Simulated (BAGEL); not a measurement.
**SiHSF3 (SMILES F[Si](F)(F)S): PBE0/cc-pVDZ (density fitting with qzvpp-jkfit)**

What is the energy change on altering one bond length of SiHSF3 at PBE0/cc-pVDZ (density fitting with qzvpp-jkfit)? 

The calculation is run with BAGEL 1.2.2.

1 further run of the same task is left out (set aside as unsound or not needed).

## 1. The molecule

SiHSF3: 6 atoms, total charge 0, spin state singlet. As SMILES, `F[Si](F)(F)S`. The shape is that of a PBE0-D4/def2-TZVP optimisation.

Bond lengths: F1–Si2 1.571 Å, Si2–F3 1.574 Å, Si2–F4 1.573 Å, Si2–S5 2.089 Å, S5–H6 1.346 Å. Angles: F1–Si2–F3 108.6°, F1–Si2–F4 108.6°, F1–Si2–S5 107.7°, F3–Si2–F4 106.1°, F3–Si2–S5 112.9°, F4–Si2–S5 112.9°, Si2–S5–H6 92.3°.

## 2. The energy at PBE0/cc-pVDZ (density fitting with qzvpp-jkfit)

The input, input.json:

```json
{ "bagel": [

{
  "title": "molecule",
  "basis": "cc-pvdz.json",
  "df_basis": "qzvpp-jkfit",
  "angstrom": true,
  "geometry": [
    { "atom": "F", "xyz": [    0.466800,   -0.998900,    1.589500 ] },
    { "atom": "Si", "xyz": [    0.253700,   -0.377400,    0.162100 ] },
    { "atom": "F", "xyz": [   -0.333300,   -1.487500,   -0.786100 ] },
    { "atom": "F", "xyz": [    1.659400,    0.005000,   -0.432600 ] },
    { "atom": "S", "xyz": [   -1.016800,    1.267900,    0.370500 ] },
    { "atom": "H", "xyz": [   -0.987600,    1.526900,   -0.949600 ] }
  ]
},
{
  "title": "ks",
  "xc_func": "pbe0"
},
{
  "title": "print",
  "file": "orbitals.molden",
  "orbitals": true
}

]}
```

The basis set cc-pVDZ is read from a file made from the Basis Set Exchange's data (not shown).

Run with:

```bash
$ BAGEL_NUM_THREADS=1 BAGEL input.json > input.out
```

The log of the run:

```text
* using 1 threads per process

  ===============================================================
  ===============================================================

  *** Geometry ***

  { "atom" : "F", "xyz" : [      0.882124,     -1.887647,      3.003720 ] },
  { "atom" : "Si", "xyz" : [      0.479424,     -0.713183,      0.306325 ] },
  { "atom" : "F", "xyz" : [     -0.629846,     -2.810968,     -1.485514 ] },
  { "atom" : "F", "xyz" : [      3.135812,      0.009449,     -0.817496 ] },
  { "atom" : "S", "xyz" : [     -1.921474,      2.395984,      0.700144 ] },
  { "atom" : "H", "xyz" : [     -1.866294,      2.885423,     -1.794484 ] },

  Number of auxiliary basis functions:      505

  Since a DF basis is specified, we compute 2- and 3-index integrals:
    o Being stored without compression. Storage requirement is 0.028 GB

  Number of basis functions:       83
  Number of electrons      :       58

    * METHOD: MOLECULE                             0.26

  *** Kohn-Sham DFT ***

    * Removing 10819 points whose weight is below 1.00e-10
    * Grid points: 78617

  === Nuclear Repulsion ===
   323.4283758812

       - DIIS with orbital gradients will be used.

  === KS iteration (pbe0 / cc-pvdz.json) ===
      0       -955.13588255          0.13011061           0.39
      1       -868.74993627          0.17019089           0.36
      2       -792.91903283          0.17229499           0.36
      3       -984.06349773          0.05158997           0.37
      4       -986.23657056          0.03970803           0.37
      5       -987.36610797          0.01186926           0.37
      6       -987.46554806          0.00445664           0.36
      7       -987.47736925          0.00172929           0.36
      8       -987.47933414          0.00092321           0.36
      9       -987.48003469          0.00010626           0.36
     10       -987.48004230          0.00002193           0.37
     11       -987.48004250          0.00000851           0.37
     12       -987.48004256          0.00000150           0.37
     13       -987.48004256          0.00000076           0.37
     14       -987.48004257          0.00000015           0.37
     15       -987.48004257          0.00000005           0.36
     16       -987.48004257          0.00000002           0.36
     17       -987.48004257          0.00000000           0.36
    * SCF iteration converged.

    * Permanent dipole moment:
           (    0.286664,    -0.460312,     0.346294) a.u.

    * METHOD: KS                                   7.06

    * METHOD: PRINT                                0.02

  ===============================================================
```

It took 7.5 s on 1 thread of Arm Neoverse V1, shared host; peak memory 0.35 GiB.

## 3. The distorted shape at the same level

The input, calc.json:

```json
{ "bagel": [

{
  "title": "molecule",
  "basis": "cc-pvdz.json",
  "df_basis": "qzvpp-jkfit",
  "angstrom": true,
  "geometry": [
    { "atom": "F", "xyz": [    0.443439,   -1.206109,    2.645627 ] },
    { "atom": "Si", "xyz": [    0.230339,   -0.584609,    1.218227 ] },
    { "atom": "F", "xyz": [   -0.356661,   -1.694709,    0.270027 ] },
    { "atom": "F", "xyz": [    1.636039,   -0.202209,    0.623527 ] },
    { "atom": "S", "xyz": [   -1.040161,    1.060691,    1.426627 ] },
    { "atom": "H", "xyz": [   -0.987600,    1.526900,   -0.949600 ] }
  ]
},
{ "title": "ks", "xc_func": "pbe0" },
{ "title": "print", "file": "orbitals.molden", "orbitals": true }

]}
```

The basis set cc-pVDZ is read from a file made from the Basis Set Exchange's data (not shown).

Run with:

```bash
$ BAGEL_NUM_THREADS=1 BAGEL calc.json > calc.out
```

The log of the run:

```text
* using 1 threads per process

  ===============================================================
  ===============================================================

  *** Geometry ***

  { "atom" : "F", "xyz" : [      0.837978,     -2.279216,      4.999510 ] },
  { "atom" : "Si", "xyz" : [      0.435278,     -1.104751,      2.302115 ] },
  { "atom" : "F", "xyz" : [     -0.673992,     -3.202536,      0.510277 ] },
  { "atom" : "F", "xyz" : [      3.091666,     -0.382120,      1.178295 ] },
  { "atom" : "S", "xyz" : [     -1.965619,      2.004415,      2.695934 ] },
  { "atom" : "H", "xyz" : [     -1.866294,      2.885423,     -1.794484 ] },

  Number of auxiliary basis functions:      505

  Since a DF basis is specified, we compute 2- and 3-index integrals:
    o Being stored without compression. Storage requirement is 0.028 GB

  Number of basis functions:       83
  Number of electrons      :       58

    * METHOD: MOLECULE                             0.26

  *** Kohn-Sham DFT ***

    * Removing 10207 points whose weight is below 1.00e-10
    * Grid points: 79229

  === Nuclear Repulsion ===
   319.3838073487

       - DIIS with orbital gradients will be used.

  === KS iteration (pbe0 / cc-pvdz.json) ===
      0       -955.68385335          0.12821347           0.39
      1       -871.64565908          0.16725613           0.37
      2       -794.87583246          0.17182385           0.37
      3       -984.00629257          0.04857459           0.37
      4       -985.86684284          0.03786187           0.37
      5       -987.01796650          0.01593438           0.37
      6       -987.32298030          0.00517211           0.37
      7       -987.31352335          0.00604973           0.37
      8       -987.34576586          0.00102466           0.37
      9       -987.34663273          0.00029575           0.37
     10       -987.34670118          0.00011049           0.38
     11       -987.34671031          0.00003281           0.38
     12       -987.34671118          0.00001188           0.38
     13       -987.34671130          0.00000349           0.37
     14       -987.34671131          0.00000203           0.36
     15       -987.34671132          0.00000033           0.36
     16       -987.34671132          0.00000023           0.36
     17       -987.34671132          0.00000016           0.36
     18       -987.34671132          0.00000011           0.36
     19       -987.34671132          0.00000004           0.36
     20       -987.34671132          0.00000002           0.37
     21       -987.34671132          0.00000002           0.37
     22       -987.34671132          0.00000000           0.37
    * SCF iteration converged.

    * Permanent dipole moment:
           (    0.284066,    -0.475120,     0.428083) a.u.

    * METHOD: KS                                   8.93

    * METHOD: PRINT                                0.02

  ===============================================================
```

It took 9.6 s on 1 thread of Arm Neoverse V1, shared host; peak memory 0.35 GiB.

## 4. Summary of results

At PBE0/cc-pVDZ (density fitting with qzvpp-jkfit):

```
                                                         quantity          value
                                        first shape: total energy  -987.48004 Eh
                                       first shape: dipole moment         1.64 D
                                         first shape: HOMO energy       -8.47 eV
                                         first shape: LUMO energy        0.16 eV
                                       first shape: HOMO–LUMO gap        8.64 eV
                                    distorted shape: total energy  -987.34671 Eh
                                   distorted shape: dipole moment         1.78 D
                                     distorted shape: HOMO energy       -8.37 eV
                                     distorted shape: LUMO energy       -5.27 eV
                                   distorted shape: HOMO–LUMO gap        3.10 eV
energy change with the S5–H6 bond stretched from 1.346 to 2.422 Å       3.628 eV
```

What this shows: One bond (distorted shape) is far stretched, which a spin-restricted single reference describes badly; a broken-symmetry solution may lie lower. With the S5–H6 bond stretched from 1.346 to 2.422 Å the energy rises by 3.63 eV (350 kJ/mol). The first shape isn't relaxed at this level, so the change isn't measured from a minimum. A restricted reference can't describe the breaking bond well at this length.
